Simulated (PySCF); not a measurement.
**RaB from a short PySCF script**

Wanted: energy and properties of RaB from PySCF.

Computed with PySCF 2.14.0. Level: method and basis as typed in the script.

2 further runs of the same task are left out: 2 that didn't finish.

## 1. The system as given

RaB: 2 atoms, charge 0, spin multiplicity 2.

Bond lengths: Ra1–B2 2.685 Å.

## 2. The script as written

Input file input.py:

```python
from pyscf import gto, dft

mol = gto.M(
    atom='Ra 0 0 0; B 0 0 2.685',
    basis='jorge-dzp',
    charge=0,
    spin=1,
    verbose=3,
)
mf = dft.ROKS(mol, xc='wb97x')
mf.damp = 0.5
mf.diis_start_cycle = 8
mf.kernel()
mf.dip_moment()
print('orbital energies (hartree):', mf.mo_energy[..., max(0, mol.nelec[1]-3):mol.nelec[0]+3].round(4))
```

On the command line:

```console
OMP_NUM_THREADS=1 python input.py
```

The log of the run:

```text
NotImplementedError: ROHF Fock-damping
```

Wall time 4.4 s (1 thread of Arm Neoverse V1, shared host).

## 3. What went wrong

The run stopped before any cycle. The program raised NotImplementedError before the first cycle, after the edit to the damping (0.5).

## 4. Second try

Edit input.py of step 2 so:

```diff
@@ -10,4 +10,2 @@
 mf = dft.ROKS(mol, xc='wb97x')
-mf.damp = 0.5
-mf.diis_start_cycle = 8
 mf.kernel()
```

On the command line:

```console
OMP_NUM_THREADS=1 python input.py
```

The end of its log:

```text
[... earlier lines left out ...]
converged SCF energy = -23112.0631345692
Dipole moment(X, Y, Z, Debye):  0.00000, -0.00000, -5.51284
orbital energies (hartree): [-0.7581 -0.4276 -0.2029 -0.0311  0.0085  0.0241  0.0902]
```

Run time: 22 s. Hardware: 1 thread of Arm Neoverse V1, shared host.

## 5. Outcome

| quantity | value |
| --- | --- |
| first try | stops with NotImplementedError (ROHF Fock-damping) |
| edit | damping: 0.5 → none |
| second try | E(SCF) = -23112.063135 Eh, μ = 5.51 D |

What this shows: With that edit the run ends normally. No relativity is included for the heavy element. The bond length is a typed value, not an optimised one.
